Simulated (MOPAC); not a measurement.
# C2H8OSi2 (SMILES CC[Si]O[SiH3]) at PM3

Aim: the vertical ionisation energy of C2H8OSi2 at PM3, from 2 runs. 

The results are computed with MOPAC 23.2.5.

6 further runs of the same task are left out: 2 that didn't finish, 4 set aside as unsound or not needed.

## 1. Starting point

The species is C2H8OSi2 (13 atoms), meant as a singlet with charge 0. SMILES: `CC[Si]O[SiH3]`. Geometry: optimised at PM3. This is one conformer, not always the lowest.

Bond lengths: C1–C2 1.503 Å, C2–Si3 1.893 Å, Si3–O4 1.611 Å, O4–Si5 1.681 Å, C1–H6 1.101 Å, C1–H7 1.099 Å, C1–H8 1.099 Å, C2–H9 1.105 Å, C2–H10 1.104 Å, Si5–H11 1.501 Å, Si5–H12 1.502 Å, Si5–H13 1.501 Å. Some angles: C1–C2–Si3 104.3°, C2–Si3–O4 106.2°, Si3–O4–Si5 140.2°, C1–C2–H9 111.6°, C1–C2–H10 111.3°, Si3–C2–H9 113.4°, Si3–C2–H10 110.3°, C2–C1–H6 111.4°, C2–C1–H7 111.6°, C2–C1–H8 112.3°.

## 2. Vibrational wavenumbers at PM3

run.mop reads:

```
PM3 FORCE THERMO SINGLET THREADS=1 AUX(PRECISION=6)
frequencies of C2H8OSi2
CC[Si]O[SiH3]
C     -2.158485 +1    -0.252846 +1     0.413746 +1
C     -0.785596 +1    -0.849693 +1     0.278112 +1
Si     0.222319 +1    -0.019503 +1     1.648884 +1
O      1.535349 +1     0.585174 +1     0.937668 +1
Si     2.263667 +1     0.665953 +1    -0.575598 +1
H     -2.128993 +1     0.844988 +1     0.340500 +1
H     -2.613529 +1    -0.501338 +1     1.383065 +1
H     -2.845635 +1    -0.605931 +1    -0.367639 +1
H     -0.369829 +1    -0.687505 +1    -0.732673 +1
H     -0.807571 +1    -1.943380 +1     0.426976 +1
H      2.971663 +1    -0.614799 +1    -0.911600 +1
H      1.284969 +1     0.948579 +1    -1.679659 +1
H      3.282120 +1     1.769134 +1    -0.565304 +1
```

On the command line:

```console
mopac run.mop
```

run.out:

```text
MOPAC v23.2.5
PM3 CALCULATION RESULTS
[...]
           Empirical Formula: C2 H8 O Si2  =    13 atoms
      MOLECULAR POINT GROUP   :   C1
[...]
 DIPOLE           X         Y         Z       TOTAL
 POINT-CHG.    -0.038     0.953     0.454     1.056
 HYBRID         0.943    -2.653    -2.063     3.490
 SUM            0.905    -1.700    -1.609     2.510
          GRADIENT NORM =   0.07299
[...]
          ZERO POINT ENERGY      57.393 KCAL/MOL
[...]
 FREQUENCY            22.41         Si 5 -- H 11         +17.4% (999.0%)      1.8%
[...]
 FREQUENCY            32.74         C  1 -- C  2         +22.5% (999.0%)      0.0%
[...]
 FREQUENCY          3053.58         C  1 -- H  6         +66.2% ( 84.3%)     98.9%
[...]
 FREQUENCY          3066.77         C  1 -- H  7         +50.4% ( 73.2%)     98.4%
[...]
 FREQUENCY          3073.56         C  2 -- H 10         +48.9% ( 69.3%)     98.5%
[...]
 FREQUENCY          3164.69         C  1 -- H  7         +36.6% ( 58.2%)     97.6%
[...]
   TEMP. (K)   PARTITION FUNCTION   H.O.F.    ENTHALPY  HEAT CAPACITY ENTROPY
                                   KCAL/MOL   CAL/MOLE    CAL/K/MOL  CAL/K/MOL
 298.00  VIB.     0.1959D+04                  3649.9905    21.7319    27.3121
         ROT.     0.2318D+06                   888.2803     2.9808    27.5300
         INT.     0.4542D+09                  4538.2708    24.7127    54.8421
         TRA.     0.1029D+28                  1480.4672     4.9680    39.8400
         TOT.                      -76.569    6018.7380    29.6807    94.6821
 200.00  VIB.     0.2333D+03                  1835.8705    15.3801    20.0144
         ROT.     0.1274D+06                   596.1613     2.9808    26.3413
[...]
           FORCE CONSTANT IN CARTESIAN COORDINATES (Millidynes/A)
    ATOM   CHEMICAL       X               Y               Z
   NUMBER   SYMBOL  FORCE CONSTANT  FORCE CONSTANT  FORCE CONSTANT
      1       C        8.399425        8.033275        8.124356
      2       C        7.418709        5.108258        7.418859
      3      Si        2.704848        2.283658        3.777800
      4       O        3.605814        2.064538        5.971546
      5      Si        4.135194        4.261181        5.096668
      6       H        1.275999        1.868508        3.525406
      7       H        1.283082        1.502457        3.942157
      8       H        1.312232        4.735633        0.678684
      9       H        1.231367        1.715619        3.420214
     10       H        1.200261        1.465956        3.699547
[...]
 * JOB ENDED NORMALLY *
[...]
```

Run time: 0.26 s. Hardware: 1 thread of Arm Neoverse N1, shared host.

## 3. The doublet cation: the energy at PM3

mol.mop reads:

```
PM3 DOUBLET 1SCF DISP CHARGE=1 AUX(PRECISION=6) THREADS=1


C     -2.158485 +1    -0.252846 +1     0.413746 +1
C     -0.785596 +1    -0.849693 +1     0.278112 +1
Si     0.222319 +1    -0.019503 +1     1.648884 +1
O      1.535349 +1     0.585174 +1     0.937668 +1
Si     2.263667 +1     0.665953 +1    -0.575598 +1
H     -2.128993 +1     0.844988 +1     0.340500 +1
H     -2.613529 +1    -0.501338 +1     1.383065 +1
H     -2.845635 +1    -0.605931 +1    -0.367639 +1
H     -0.369829 +1    -0.687505 +1    -0.732673 +1
H     -0.807571 +1    -1.943380 +1     0.426976 +1
H      2.971663 +1    -0.614799 +1    -0.911600 +1
H      1.284969 +1     0.948579 +1    -1.679659 +1
H      3.282120 +1     1.769134 +1    -0.565304 +1
```

On the command line:

```console
mopac mol.mop
```

mol.out, cut to the lines that bear on the results:

```text
MOPAC v23.2.5
PM3 CALCULATION RESULTS
[...]
           Empirical Formula: C2 H8 O Si2  =    13 atoms
      MOLECULAR POINT GROUP   :   C1
[...]
     SCF FIELD WAS ACHIEVED
[...]
                              SUM =         92.66364 KCAL/MOL = FINAL HEAT OF FORMATION
          TOTAL ENERGY            =       -792.82579 EV
          ELECTRONIC ENERGY       =      -2693.19814 EV
          CORE-CORE REPULSION     =       1900.37235 EV
          COSMO AREA              =        155.59 SQUARE ANGSTROMS
          COSMO VOLUME            =        155.94 CUBIC ANGSTROMS
          IONIZATION POTENTIAL    =         13.257956 EV
          ALPHA SOMO LUMO (EV)    =        -13.258 -5.944
          BETA  SOMO LUMO (EV)    =        -13.960 -7.144
          NO. OF ALPHA ELECTRONS  =         15
          NO. OF BETA  ELECTRONS  =         14
          MOLECULAR WEIGHT        =        104.2556         POINT GROUP:  C1
[...]
                             CARTESIAN COORDINATES
   1    C       -2.158485000    -0.252846000     0.413746000
[...]
              NET ATOMIC CHARGES AND DIPOLE CONTRIBUTIONS
  ATOM NO.   TYPE          CHARGE      No. of ELECS.   s-Pop       p-Pop
    1          C          -0.093371        4.0934     1.12897     2.96440
    2          C          -0.280608        4.2806     1.19638     3.08423
    3         Si           1.130560        2.8694     1.28943     1.58001
    4          O          -0.570770        6.5708     1.72234     4.84843
    5         Si           0.837884        3.1621     0.88469     2.27742
    6          H           0.036050        0.9640     0.96395
    7          H           0.051429        0.9486     0.94857
    8          H           0.071855        0.9281     0.92814
    9          H           0.103870        0.8961     0.89613
   10          H           0.090890        0.9091     0.90911
   11          H          -0.129288        1.1293     1.12929
   12          H          -0.140632        1.1406     1.14063
[...]
 DIPOLE           X         Y         Z       TOTAL
 POINT-CHG.    -1.474    -0.946     3.230     3.674
 HYBRID         0.450     0.254    -0.406     0.657
 SUM           -1.024    -0.692     2.824     3.082
[...]
                    (S**2)  =    0.765384
[...]
 * JOB ENDED NORMALLY *
[...]
```

It took 0.04 s on 1 thread of Arm Neoverse N1, shared host.

## 4. Results

Level: PM3.

```
                                          quantity           value
                     run 2, PM3: heat of formation  -76.6 kcal/mol
            run 2, PM3: lowest harmonic wavenumber         22 cm⁻¹
           run 2, PM3: highest harmonic wavenumber       3165 cm⁻¹
                     run 2, PM3: zero-point energy    240.1 kJ/mol
                      doublet cation: total energy    -29.13581 Eh
        doublet cation: HOMO energy (over α and β)       -13.26 eV
        doublet cation: LUMO energy (over α and β)        -7.14 eV
                 doublet cation: heat of formation   92.7 kcal/mol
                              doublet cation: ⟨S²⟩           0.765
vertical ionisation energy (to the doublet cation)        7.339 eV
```

What this shows: The vertical ionisation energy comes to 7.34 eV (169 kcal/mol). All 33 modes (run 2, PM3) are real, though the softest (22 cm⁻¹) is within numerical noise.
